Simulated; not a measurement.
# ScAs: how the settings move a single-point run

Aim: see which settings change the result for ScAs, by how much, and at what cost.

Program: an electronic-structure code. Level of theory: reference: DFT, PBEsol, plane waves, PAW. These are calculated values, not measurements.

6 further runs of the same task are left out: 6 that didn't finish.

**1. The starting structure**

Symmetry: Fm-3m, No. 225, cubic system. Conventional cell: a = 5.474 Å, b = 5.474 Å, c = 5.474 Å, α = 90.00°, β = 90.00°, γ = 90.00°. Around Sc (site symmetry m-3m) lie 6 As at 2.74 Å. As (site symmetry m-3m) has 6 Sc at 2.74 Å as nearest neighbours.

As a file:

```
Sc As
1.0
     0.00000    2.73714    2.73714
     2.73714    0.00000    2.73714
     2.73714    2.73714    0.00000
Sc As
1 1
Direct
  0.00000 0.00000 0.00000
  0.50000 0.50000 0.50000
```

**2. Reference**

Contents of input.yaml:

```yaml
crystal:
  lattice:
    - [0.0, 2.7371433426, 2.7371433426]
    - [2.7371433426, 0.0, 2.7371433426]
    - [2.7371433426, 2.7371433426, 0.0]
  atoms:
    - { symbol: Sc, position: [0.0, 0.0, 0.0] }
    - { symbol: As, position: [0.5, 0.5, 0.5] }
kpoints:
  mp_grid: { grid: [6, 6, 6] }
hamiltonian:
  xc: pbesol
scf:
  occupations: { method: fermi_dirac, width: 0.02 }
  n_extra_bands: 4
output:
  forces: true
  stress: true
  eigenvalues: true
```

Started as:

```bash
> dft run input.yaml --threads 4 --pin off --max-ram 3686MiB --backend cpu --events-out ev --progress --plain --runs-dir out
```

The program printed (excerpt; [...] marks lines left out):

```text
Warning: RAYON_NUM_THREADS=4 ignored (pool sized by the plan → 4); use --threads N
scf.n_extra_bands = 4 over 13 filled bands (N_el = 26.0): the run solves 17 bands
[...]
Pseudopotentials: kind: paw
Pseudopotential: Sc, paw, valence charge 11, recommended cutoff 420 eV (normal), Sc.paw
Pseudopotential: As, paw, valence charge 15, recommended cutoff 420 eV (normal), As.paw
Functional definition: PBEsol
[...]
Crystal: 2 atoms, lattice volume = 41.013 Å³
Basis set: ecut = 420 eV, 821 PW (Γ), exchange–correlation on 54×54×54 points (8 copies of the dense FFT grid, shifted against one another)
Bands: 17, of which v1, the nominal top of the filled ones, is band 13 counted from 1 (12 counted from 0)
Symmetry: 48 space group operations
Space group: Fm-3m (ITA 225), of the structure as read, at distance tolerance 3.4e-5 Å
k-points: 16 of 216
[...]
SCF iter   1: F=—  HF=-6927.214199 eV  |F-HF|=—  |Δ(HF+E_count)|=         —  Δρ=2.92e-3  dr2=3.18e-3  ethr=1.77e-3  ⟨swp⟩=5.2  Hψ=1138  notcnv=0
[...]
SCF iter   6: F=-6927.212538 eV  HF=-6927.212538 eV  |F-HF|=3.82e-11  |Δ(HF+E_count)|=   6.63e-9  Δρ=1.41e-6  dr2=3.55e-10  ethr=1.67e-10  ⟨swp⟩=1.8  Hψ=854  notcnv=0
[...]
SCF converged after 6 iterations
Free energy (F): -6927.212538 eV
[...]
E sigma→0 (E₀):  -6927.211658 eV
Entropy (-TS):   -0.001761 eV (-0.881 meV/atom)
Fermi energy:    10.620816 eV
[...]
--- Forces (eV/Å), atoms counted from 1 ---
  atom   1  Sc    -0.00000000    -0.00000000     0.00000000
  atom   2  As     0.00000000    -0.00000000    -0.00000000
[...]
--- Stress (GPa, compression-positive) ---
       -2.920551      -0.000000       0.000000
       -0.000000      -2.920551       0.000000
       -0.000000       0.000000      -2.920551
  P = ⅓ Tr σ = -2.9206 GPa (-29.206 kbar)
--- Band table (eV; the first three rows and the last of 16) ---
  k-point 0: bands = ["-38.4837", "-23.7532", "-23.7532", "-23.7366", "-23.7366", "-23.7366", "-17.1747", "-17.1747", "-17.1747", "-0.7418", "11.8127", "11.8127", "11.8127", "11.8549", "11.8549", "11.8549", "12.3091"]
[...]
```

It took 1.5 s on 4 threads of an x86-64 CPU, shared host; peak memory 0.34 GiB.

**3. Variant: dispersion d3bj**

input.yaml: that of step 2 with these lines changed.

```diff
@@ -12,2 +12,3 @@
   xc: pbesol
+  dispersion: d3bj
 scf:
```

Started as:

```bash
> dft run input.yaml --threads 4 --pin off --max-ram 3686MiB --backend cpu --events-out ev --progress --plain --runs-dir out
```

The program printed (excerpt; [...] marks lines left out):

```text
Warning: RAYON_NUM_THREADS=4 ignored (pool sized by the plan → 4); use --threads N
scf.n_extra_bands = 4 over 13 filled bands (N_el = 26.0): the run solves 17 bands
[...]
[... 4 set-up lines as earlier in the session ...]
[...]
Crystal: 2 atoms, lattice volume = 41.013 Å³
Basis set: ecut = 420 eV, 821 PW (Γ), exchange–correlation on 54×54×54 points (8 copies of the dense FFT grid, shifted against one another)
Bands: 17, of which v1, the nominal top of the filled ones, is band 13 counted from 1 (12 counted from 0)
[... 2 set-up lines as earlier in the session ...]
k-points: 16 of 216
[...]
SCF iter   1: F=—  HF=-6928.076302 eV  |F-HF|=—  |Δ(HF+E_count)|=         —  Δρ=2.92e-3  dr2=3.18e-3  ethr=1.77e-3  ⟨swp⟩=5.2  Hψ=1138  notcnv=0
[...]
SCF iter   6: F=-6928.074641 eV  HF=-6928.074641 eV  |F-HF|=3.82e-11  |Δ(HF+E_count)|=   6.63e-9  Δρ=1.41e-6  dr2=3.55e-10  ethr=1.67e-10  ⟨swp⟩=1.8  Hψ=854  notcnv=0
[...]
SCF converged after 6 iterations
Free energy (F): -6928.074641 eV
[...]
E sigma→0 (E₀):  -6928.073761 eV
Entropy (-TS):   -0.001761 eV (-0.881 meV/atom)
Fermi energy:    10.620816 eV
[...]
--- Forces (eV/Å), atoms counted from 1 ---
  atom   1  Sc    -0.00000000     0.00000000     0.00000000
  atom   2  As     0.00000000    -0.00000000    -0.00000000
[...]
--- Stress (GPa, compression-positive) ---
       -6.390799      -0.000000       0.000000
       -0.000000      -6.390799       0.000000
       -0.000000       0.000000      -6.390799
  P = ⅓ Tr σ = -6.3908 GPa (-63.908 kbar)
--- Band table (eV; the first three rows and the last of 16) ---
  k-point 0: bands = ["-38.4837", "-23.7532", "-23.7532", "-23.7366", "-23.7366", "-23.7366", "-17.1747", "-17.1747", "-17.1747", "-0.7418", "11.8127", "11.8127", "11.8127", "11.8549", "11.8549", "11.8549", "12.3091"]
[...]
```

Wall time 1.4 s (4 threads of an x86-64 CPU, shared host); peak memory 0.34 GiB.

The energy moves by -431.1 meV/atom, nearly all of it the dispersion term itself (-431.1 meV/atom); that offset belongs to the model and is no gain or loss of stability; the pressure goes from -2.9 to -6.4 GPa.

**4. Changed: mixing.ndim 2**

input.yaml: that of step 2 with these lines changed.

```diff
@@ -15,2 +15,4 @@
   n_extra_bands: 4
+  mixing: { ndim: 2 }
+  max_iter: 73
 output:
```

Started as:

```bash
> dft run input.yaml --threads 4 --pin off --max-ram 3686MiB --backend cpu --events-out ev --progress --plain --runs-dir out
```

The program printed (excerpt; [...] marks lines left out):

```text
Warning: RAYON_NUM_THREADS=4 ignored (pool sized by the plan → 4); use --threads N
scf.n_extra_bands = 4 over 13 filled bands (N_el = 26.0): the run solves 17 bands
[...]
[... 4 set-up lines as earlier in the session ...]
[...]
Crystal: 2 atoms, lattice volume = 41.013 Å³
Basis set: ecut = 420 eV, 821 PW (Γ), exchange–correlation on 54×54×54 points (8 copies of the dense FFT grid, shifted against one another)
Bands: 17, of which v1, the nominal top of the filled ones, is band 13 counted from 1 (12 counted from 0)
[... 2 set-up lines as earlier in the session ...]
k-points: 16 of 216
[...]
SCF iter   1: F=—  HF=-6927.214199 eV  |F-HF|=—  |Δ(HF+E_count)|=         —  Δρ=2.92e-3  dr2=3.18e-3  ethr=1.77e-3  ⟨swp⟩=5.2  Hψ=1138  notcnv=0
[...]
SCF iter   8: F=-6927.212538 eV  HF=-6927.212538 eV  |F-HF|=1.20e-8  |Δ(HF+E_count)|=   3.52e-9  Δρ=5.01e-6  dr2=1.59e-8  ethr=3.85e-10  ⟨swp⟩=3.2  Hψ=764  notcnv=0
[...]
SCF converged after 8 iterations
Free energy (F): -6927.212538 eV
[...]
E sigma→0 (E₀):  -6927.211658 eV
Entropy (-TS):   -0.001762 eV (-0.881 meV/atom)
Fermi energy:    10.620847 eV
[...]
--- Forces (eV/Å), atoms counted from 1 ---
  atom   1  Sc    -0.00000000     0.00000000    -0.00000000
  atom   2  As     0.00000000    -0.00000000     0.00000000
[...]
--- Stress (GPa, compression-positive) ---
       -2.920687      -0.000000      -0.000000
       -0.000000      -2.920687       0.000000
        0.000000       0.000000      -2.920687
  P = ⅓ Tr σ = -2.9207 GPa (-29.207 kbar)
--- Band table (eV; the first three rows and the last of 16) ---
  k-point 0: bands = ["-38.4837", "-23.7528", "-23.7528", "-23.7363", "-23.7363", "-23.7363", "-17.1747", "-17.1747", "-17.1747", "-0.7418", "11.8127", "11.8127", "11.8127", "11.8549", "11.8549", "11.8549", "12.3091"]
[...]
```

It took 1.4 s on 4 threads of an x86-64 CPU, shared host; peak memory 0.34 GiB.

The changed mixing doesn't alter the result here (within 0.5 meV/atom). Cost: 8 SCF cycles against 6.

**5. Changed: ecutwfc 600**

input.yaml: that of step 2 with these lines changed.

```diff
@@ -19 +19,3 @@
   eigenvalues: true
+basis:
+  ecutwfc: 600
```

Started as:

```bash
> dft run input.yaml --threads 4 --pin off --max-ram 3686MiB --backend cpu --events-out ev --progress --plain --runs-dir out
```

The program printed (excerpt; [...] marks lines left out):

```text
Warning: RAYON_NUM_THREADS=4 ignored (pool sized by the plan → 4); use --threads N
scf.n_extra_bands = 4 over 13 filled bands (N_el = 26.0): the run solves 17 bands
[...]
[... 4 set-up lines as earlier in the session ...]
[...]
Crystal: 2 atoms, lattice volume = 41.013 Å³
Basis set: ecut = 600 eV, 1363 PW (Γ), exchange–correlation on 64×64×64 points (8 copies of the dense FFT grid, shifted against one another)
Bands: 17, of which v1, the nominal top of the filled ones, is band 13 counted from 1 (12 counted from 0)
[... 2 set-up lines as earlier in the session ...]
k-points: 16 of 216
[...]
SCF iter   1: F=—  HF=-6927.215160 eV  |F-HF|=—  |Δ(HF+E_count)|=         —  Δρ=2.92e-3  dr2=3.18e-3  ethr=1.77e-3  ⟨swp⟩=5.6  Hψ=1142  notcnv=0
[...]
SCF iter   6: F=-6927.213691 eV  HF=-6927.213691 eV  |F-HF|=6.00e-11  |Δ(HF+E_count)|=   4.06e-9  Δρ=1.14e-6  dr2=2.28e-10  ethr=1.44e-10  ⟨swp⟩=2.2  Hψ=848  notcnv=0
[...]
SCF converged after 6 iterations
Free energy (F): -6927.213691 eV
[...]
E sigma→0 (E₀):  -6927.212810 eV
Entropy (-TS):   -0.001762 eV (-0.881 meV/atom)
Fermi energy:    10.620581 eV
[...]
--- Forces (eV/Å), atoms counted from 1 ---
  atom   1  Sc    -0.00000000     0.00000000     0.00000000
  atom   2  As     0.00000000    -0.00000000    -0.00000000
[...]
--- Stress (GPa, compression-positive) ---
       -2.923750      -0.000000       0.000000
        0.000000      -2.923750      -0.000000
        0.000000       0.000000      -2.923750
  P = ⅓ Tr σ = -2.9237 GPa (-29.237 kbar)
--- Band table (eV; the first three rows and the last of 16) ---
  k-point 0: bands = ["-38.4840", "-23.7568", "-23.7568", "-23.7402", "-23.7402", "-23.7402", "-17.1748", "-17.1748", "-17.1748", "-0.7420", "11.8125", "11.8125", "11.8125", "11.8546", "11.8546", "11.8546", "12.3088"]
[...]
```

It took 1.4 s on 4 threads of an x86-64 CPU, shared host; peak memory 0.38 GiB.

Changing the cutoff moves the energy by -0.6 meV/atom. More plane waves (600 against 420 eV) lower the energy, so the reference carries about that much basis error.

**6. Variant: xc_grid 1**

input.yaml: that of step 2 with these lines changed.

```diff
@@ -19 +19,3 @@
   eigenvalues: true
+basis:
+  xc_grid: 1
```

Started as:

```bash
> dft run input.yaml --threads 4 --pin off --max-ram 3686MiB --backend cpu --events-out ev --progress --plain --runs-dir out
```

The program printed (excerpt; [...] marks lines left out):

```text
Warning: RAYON_NUM_THREADS=4 ignored (pool sized by the plan → 4); use --threads N
scf.n_extra_bands = 4 over 13 filled bands (N_el = 26.0): the run solves 17 bands
[...]
[... 4 set-up lines as earlier in the session ...]
[...]
Crystal: 2 atoms, lattice volume = 41.013 Å³
Basis set: ecut = 420 eV, 821 PW (Γ)
Bands: 17, of which v1, the nominal top of the filled ones, is band 13 counted from 1 (12 counted from 0)
[... 2 set-up lines as earlier in the session ...]
k-points: 16 of 216
[...]
SCF iter   1: F=—  HF=-6927.214199 eV  |F-HF|=—  |Δ(HF+E_count)|=         —  Δρ=2.92e-3  dr2=3.18e-3  ethr=1.77e-3  ⟨swp⟩=5.2  Hψ=1138  notcnv=0
[...]
SCF iter   6: F=-6927.212541 eV  HF=-6927.212541 eV  |F-HF|=3.55e-11  |Δ(HF+E_count)|=   6.59e-9  Δρ=1.41e-6  dr2=3.55e-10  ethr=1.67e-10  ⟨swp⟩=1.8  Hψ=845  notcnv=0
[...]
SCF converged after 6 iterations
Free energy (F): -6927.212541 eV
[...]
E sigma→0 (E₀):  -6927.211660 eV
Entropy (-TS):   -0.001761 eV (-0.881 meV/atom)
Fermi energy:    10.620817 eV
[...]
--- Forces (eV/Å), atoms counted from 1 ---
  atom   1  Sc    -0.00000000     0.00000000    -0.00000000
  atom   2  As     0.00000000    -0.00000000    -0.00000000
[...]
--- Stress (GPa, compression-positive) ---
       -2.920565      -0.000000       0.000000
       -0.000000      -2.920565       0.000000
       -0.000000      -0.000000      -2.920565
  P = ⅓ Tr σ = -2.9206 GPa (-29.206 kbar)
--- Band table (eV; the first three rows and the last of 16) ---
  k-point 0: bands = ["-38.4837", "-23.7532", "-23.7532", "-23.7366", "-23.7366", "-23.7366", "-17.1747", "-17.1747", "-17.1747", "-0.7418", "11.8127", "11.8127", "11.8127", "11.8549", "11.8549", "11.8549", "12.3091"]
[...]
```

Run time: 1.2 s. Hardware: 4 threads of an x86-64 CPU, shared host; peak memory 0.34 GiB.

Changing the numerical grids leaves the energy as it was (0.0 meV/atom).

**7. Changed: occupations.method gaussian, occupations.width 0.05**

input.yaml: that of step 2 with these lines changed.

```diff
@@ -13,3 +13,3 @@
 scf:
-  occupations: { method: fermi_dirac, width: 0.02 }
+  occupations: { method: gaussian, width: 0.05 }
   n_extra_bands: 4
```

Started as:

```bash
> dft run input.yaml --threads 4 --pin off --max-ram 3686MiB --backend cpu --events-out ev --progress --plain --runs-dir out
```

The program printed (excerpt; [...] marks lines left out):

```text
Warning: RAYON_NUM_THREADS=4 ignored (pool sized by the plan → 4); use --threads N
scf.n_extra_bands = 4 over 13 filled bands (N_el = 26.0): the run solves 17 bands
[...]
[... 4 set-up lines as earlier in the session ...]
[...]
Crystal: 2 atoms, lattice volume = 41.013 Å³
Basis set: ecut = 420 eV, 821 PW (Γ), exchange–correlation on 54×54×54 points (8 copies of the dense FFT grid, shifted against one another)
Bands: 17, of which v1, the nominal top of the filled ones, is band 13 counted from 1 (12 counted from 0)
[... 2 set-up lines as earlier in the session ...]
k-points: 16 of 216
[...]
SCF iter   1: F=—  HF=-6927.214180 eV  |F-HF|=—  |Δ(HF+E_count)|=         —  Δρ=2.90e-3  dr2=3.12e-3  ethr=1.77e-3  ⟨swp⟩=4.9  Hψ=1127  notcnv=0
[...]
SCF iter   6: F=-6927.212531 eV  HF=-6927.212531 eV  |F-HF|=2.73e-11  |Δ(HF+E_count)|=   5.19e-9  Δρ=1.31e-6  dr2=3.13e-10  ethr=1.57e-10  ⟨swp⟩=1.7  Hψ=846  notcnv=0
[...]
SCF converged after 6 iterations
Free energy (F): -6927.212531 eV
[...]
E sigma→0 (E₀):  -6927.211633 eV
Entropy (-TS):   -0.001796 eV (-0.898 meV/atom)
Fermi energy:    10.621480 eV
[...]
--- Forces (eV/Å), atoms counted from 1 ---
  atom   1  Sc    -0.00000000    -0.00000000     0.00000000
  atom   2  As     0.00000000    -0.00000000    -0.00000000
[...]
--- Stress (GPa, compression-positive) ---
       -2.927602       0.000000       0.000000
        0.000000      -2.927602       0.000000
        0.000000      -0.000000      -2.927602
  P = ⅓ Tr σ = -2.9276 GPa (-29.276 kbar)
--- Band table (eV; the first three rows and the last of 16) ---
  k-point 0: bands = ["-38.4831", "-23.7541", "-23.7541", "-23.7375", "-23.7375", "-23.7375", "-17.1741", "-17.1741", "-17.1741", "-0.7422", "11.8122", "11.8122", "11.8122", "11.8551", "11.8551", "11.8551", "12.3094"]
[...]
```

Run time: 1.7 s. Hardware: 4 threads of an x86-64 CPU, shared host; peak memory 0.34 GiB.

Changing the smearing leaves the energy as it was (0.0 meV/atom).

**8. Comparison**

| run | ending | energy change | pressure (GPa) | gap (eV) | force (eV/Å) | cycles | time |
| --- | --- | --- | --- | --- | --- | --- | --- |
| reference | converged | 0 | -2.9 | 0.00 | 0.00 | 6 | 1.5 s |
| 1: dispersion d3bj | converged | -431.1 meV/atom (offset of the dispersion model) | -6.4 | 0.00 | 0.00 | 6 | 1.4 s |
| 2: mixing.ndim 2 | converged | 0.0 meV/atom | -2.9 | 0.00 | 0.00 | 8 | 1.4 s |
| 3: ecutwfc 600 | converged | -0.6 meV/atom | -2.9 | 0.00 | 0.00 | 6 | 1.4 s |
| 4: xc_grid 1 | converged | 0.0 meV/atom | -2.9 | 0.00 | 0.00 | 6 | 1.2 s |
| 5: occupations.method gaussian, occupations.width 0.05 | converged | 0.0 meV/atom (σ→0) | -2.9 | 0.00 | 0.00 | 6 | 1.7 s |

Residual by cycle in the longest SCF loop of each run; runs are numbered as in the table. The quantity is the density residual dr2, in eV.

| cycle | reference | run 1 | run 2 | run 3 | run 4 | run 5 |
| --- | --- | --- | --- | --- | --- | --- |
| 1 | 0.00318 | 0.00318 | 0.00318 | 0.00318 | 0.00318 | 0.00312 |
| 2 | 2.3e-4 | 2.3e-4 | 3.0e-4 | 2.3e-4 | 2.3e-4 | 2.2e-4 |
| 3 | 9.2e-6 | 9.2e-6 | 9.1e-5 | 9.9e-6 | 9.2e-6 | 9.3e-6 |
| 4 | 1.6e-6 | 1.6e-6 | 7.1e-6 | 1.8e-6 | 1.6e-6 | 1.6e-6 |
| 5 | 4.3e-8 | 4.3e-8 | 4.8e-7 | 3.7e-8 | 4.3e-8 | 4.1e-8 |
| 6 | 3.6e-10 | 3.6e-10 | 4.5e-7 | 2.3e-10 | 3.6e-10 | 3.1e-10 |
| 7 | - | - | 1.2e-7 | - | - | - |
| 8 | - | - | 1.6e-8 | - | - | - |

The pressure spans -6.4 to -2.9 GPa over the reference and the converged variants.
